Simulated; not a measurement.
# Si3Ni: magnetic order and moments, part 4 of 4

Aim, for Si3Ni: relax the cell, then find which magnetic order is lowest, then follow the energy without spin against volume.

DFT PBE, scalar-relativistic, plane waves, PAW.

### Step 10. V/V0 = 1.2, start: no spin polarisation

The input, input.yaml:

```yaml
crystal:
  lattice:
    - [0.0, 3.1740239204, 3.1740239204]
    - [3.1740239204, 0.0, 3.1740239204]
    - [3.1740239204, 3.1740239204, 0.0]
  atoms:
    - { symbol: Si, position: [0.25, 0.25, 0.25] }
    - { symbol: Si, position: [0.75, 0.75, 0.75] }
    - { symbol: Si, position: [0.5, 0.5, 0.5] }
    - { symbol: Ni, position: [0.0, 0.0, 0.0] }
basis:
  ecutwfc: 420
kpoints:
  mp_grid: { grid: [12, 12, 12] }
hamiltonian:
  xc: pbe
scf:
  occupations: { method: gaussian, width: 0.1 }
  lower_state_search: "off"
output:
  forces: true
  stress: true
  eigenvalues: true
  write_density: true
  write_potential: true
  elf: true
  volumetric_format: npy
```

Command:

```
dft run input.yaml --threads 1 --pin off --max-ram 2560MiB --backend cpu --events-out ev --progress --plain --runs-dir out
```

What it wrote (excerpt; [...] marks lines left out):

```text
Warning: RAYON_NUM_THREADS=1 ignored (pool sized by the plan → 1); use --threads N
[...]
Pseudopotentials: kind: paw
Pseudopotential: Si, paw, valence charge 4, recommended cutoff 420 eV (normal), Si.paw
Pseudopotential: Ni, paw, valence charge 18, recommended cutoff 420 eV (normal), Ni.paw
Functional definition: PBE
[...]
Crystal: 4 atoms, lattice volume = 63.953 Å³
[...]
  atom   4  Ni    -0.00000000     0.00000000     0.00000000
[...]
--- Stress (GPa, compression-positive) ---
      -13.950687       0.000000       0.000000
       -0.000000     -13.950687      -0.000000
       -0.000000       0.000000     -13.950687
  P = ⅓ Tr σ = -13.9507 GPa (-139.507 kbar)
--- Band table (eV; the first three rows and the last of 72) ---
  k-point 0: bands = ["-93.0390", "-53.4517", "-53.4517", "-53.4517", "-2.5783", "6.1614", "6.5300", "6.5300", "6.5300", "8.0939", "8.1098", "8.1098", "8.3059", "8.3059", "8.3059", "10.2943", "10.2943", "10.2943", "11.7110"]
[...]
```

Wall time 6.4 s (1 thread of Arm Neoverse V1, shared host); peak memory 0.37 GiB.

The maps below are laid out on this run's own conventional cell (a, b, c = 6.348, 6.348, 6.348 Å).

Density in a lattice plane of the grid's cell (edges 6.35 and 6.35 Å, at 0.000 of the third edge), which holds Si and Ni.

Ten even steps from '0' (0.05 e/Å³) to '9' (60.88 e/Å³):
```
420000000000000000000002
000000000000000000000000
000000000000000000000000
000000000000000000000000
000000000000000000000000
000000000000000000000000
000000000000000000000000
000000000000000000000000
000000000002420000000000
000000000015951000000000
000000000002420000000000
000000000000000000000000
000000000000000000000000
000000000000000000000000
000000000000000000000000
000000000000000000000000
000000000000000000000000
000000000000000000000000
420000000000000000000002
951000000000000000000015
```
Columns run along the first of these edges and rows up along the second, over one cell in 24 and 20 even steps from the bottom left corner. Atoms in the plane (fractional): Si at (0.00, 0.50), Si at (0.50, 0.00), Ni at (0.00, 0.00), Ni at (0.50, 0.50).

ELF in the same plane.

Ten even steps from ' ' (0.15) to '@' (0.77):
```
**==::      ..--##%%##++++++##%%##--..      ::==
::..      ....::++%%%%######%%%%++::....      ..
        ......::--++##%%%%%%##++--::......      
      ..........::::--======--::::..........    
................................................
====--::::..........          ..........::::--==
%%%%##++--::......              ......::--++##%%
####%%%%++::....      ..::..      ....::++%%%%##
++++##%%##--..      ::==**==::      ..--##%%##++
@@****%%##==..    ..--**@@**--..    ..==##%%****
++++##%%##--..      ::==**==::      ..--##%%##++
####%%%%++::....      ..::..      ....::++%%%%##
%%%%##++--::......              ......::--++##%%
====--::::..........          ..........::::--==
................................................
      ..........::::--======--::::..........    
        ......::--++##%%%%%%##++--::......      
::..      ....::++%%%%######%%%%++::....      ..
**==::      ..--##%%##++++++##%%##--..      ::==
@@**--..    ..==##%%****@@****%%##==..    ..--**
```
Columns run along the first of these edges and rows up along the second, over one cell in 24 and 20 even steps from the bottom left corner. Atoms in the plane (fractional): Si at (0.00, 0.50), Si at (0.50, 0.00), Ni at (0.00, 0.00), Ni at (0.50, 0.50).

Both are smooth fields of the valence electrons: close to the nuclei they are not physical.

Maxima of ELF outside the ion cores: 0.77 on the Si–Ni line, 0.9 Å from Si; 0.73 in the shell around Si, 0.9 Å from Si.

Result: -1936.3567 eV/atom at zero smearing, pressure -13.95 GPa and no gap on the mesh.

### Step 11. V/V0 = 1.3, start: no spin polarisation

Changes to input.yaml since step 10:

```diff
@@ -2,5 +2,5 @@
   lattice:
-    - [0.0, 3.1740239204, 3.1740239204]
-    - [3.1740239204, 0.0, 3.1740239204]
-    - [3.1740239204, 3.1740239204, 0.0]
+    - [0.0, 3.2598496054, 3.2598496054]
+    - [3.2598496054, 0.0, 3.2598496054]
+    - [3.2598496054, 3.2598496054, 0.0]
   atoms:
```

Command:

```
dft run input.yaml --threads 1 --pin off --max-ram 2560MiB --backend cpu --events-out ev --progress --plain --runs-dir out
```

What it wrote (excerpt; [...] marks lines left out):

```text
Warning: RAYON_NUM_THREADS=1 ignored (pool sized by the plan → 1); use --threads N
[...]
[... 4 set-up lines as earlier in the session ...]
[...]
Crystal: 4 atoms, lattice volume = 69.282 Å³
[...]
  atom   4  Ni     0.00000000    -0.00000000     0.00000000
[...]
--- Stress (GPa, compression-positive) ---
      -16.700162       0.000000      -0.000000
        0.000000     -16.700162      -0.000000
        0.000000      -0.000000     -16.700162
  P = ⅓ Tr σ = -16.7002 GPa (-167.002 kbar)
--- Band table (eV; the first three rows and the last of 72) ---
  k-point 0: bands = ["-93.9388", "-54.3531", "-54.3531", "-54.3531", "-3.0238", "4.8260", "5.8117", "5.8117", "5.8117", "6.5927", "7.2807", "7.2807", "7.4379", "7.4379", "7.4379", "9.2342", "9.2342", "9.2342", "10.6231"]
[...]
```

Wall time 7.3 s (1 thread of Arm Neoverse V1, shared host); peak memory 0.37 GiB.

The maps below are laid out on this run's own conventional cell (a, b, c = 6.520, 6.520, 6.520 Å).

Density in a lattice plane of the grid's cell (edges 6.52 and 6.52 Å, at 0.000 of the third edge), which holds Si and Ni.

Ten even steps from '0' (0.04 e/Å³) to '9' (60.94 e/Å³):
```
420000000000000000000002
000000000000000000000000
000000000000000000000000
000000000000000000000000
000000000000000000000000
000000000000000000000000
000000000000000000000000
000000000000000000000000
000000000002420000000000
000000000015951000000000
000000000002420000000000
000000000000000000000000
000000000000000000000000
000000000000000000000000
000000000000000000000000
000000000000000000000000
000000000000000000000000
000000000000000000000000
420000000000000000000002
951000000000000000000015
```
Columns run along the first of these edges and rows up along the second, over one cell in 24 and 20 even steps from the bottom left corner. Atoms in the plane (fractional): Si at (0.00, 0.50), Si at (0.50, 0.00), Ni at (0.00, 0.00), Ni at (0.50, 0.50).

ELF in the same plane.

Ten even steps from '0' (0.15) to '9' (0.81):
```
542000136875557863100024
210000125787778752100001
000011112578887521111000
000111111234443211111100
111111111111111111111111
443211111100000111111234
887521111000000011112578
778752100001210000125787
557863100024542000136875
966873100136863100137866
557863100024542000136875
778752100001210000125787
887521111000000011112578
443211111100000111111234
111111111111111111111111
000111111234443211111100
000011112578887521111000
210000125787778752100001
542000136875557863100024
863100137866966873100136
```
Columns run along the first of these edges and rows up along the second, over one cell in 24 and 20 even steps from the bottom left corner. Atoms in the plane (fractional): Si at (0.00, 0.50), Si at (0.50, 0.00), Ni at (0.00, 0.00), Ni at (0.50, 0.50).

Both are smooth fields of the valence electrons: close to the nuclei they are not physical.

The highest ELF values outside the cores: 0.78 in the shell around Si, 0.8 Å from Si.

Read-out: -1936.2279 eV/atom at zero smearing, pressure -16.70 GPa and no gap on the mesh.

### Step 12. What the volume changes

The cell is scaled evenly at fixed fractional positions; V0 is the volume of the base cell. Start: no spin polarisation.

| V/V0 | energy above the lowest (meV/atom) | pressure (GPa) |
| --- | --- | --- |
| 1.06 | 0.00 | -5.9 |
| 1.12 | 40.3 | -10.1 |
| 1.20 | 121 | -14.0 |
| 1.30 | 250 | -16.7 |

### Step 13. Summary of results

The summary covers parts 1 to 4. Changes of volume or cell count from the first structure of part 1.

```
                                                               quantity                                                                      value
                                            relaxed cell (conventional)  a = 5.974 Å, b = 5.974 Å, c = 5.974 Å, α = 90.00°, β = 90.00°, γ = 90.00°
                                                   space group (0.01 Å)                                                            Fm-3m (No. 225)
                                                                 volume                                                              13.32 Å³/atom
formation energy (elements from runs with the same settings, not shown)                                                              +0.29 eV/atom
                                                         magnetic state                                  non-magnetic from all starts in the table
                             lowest point, start “no spin polarisation”                                                                V/V0 = 1.06
```

What this shows: The relaxed volume is 6.7 % larger than at the start. All starts in the table end without moments: as far as tried, the cell is non-magnetic at this level. For the start “no spin polarisation” the lowest point lies at V/V0 = 1.06, the smallest volume tried; all points are expanded cells, and the minimum lies below them. 
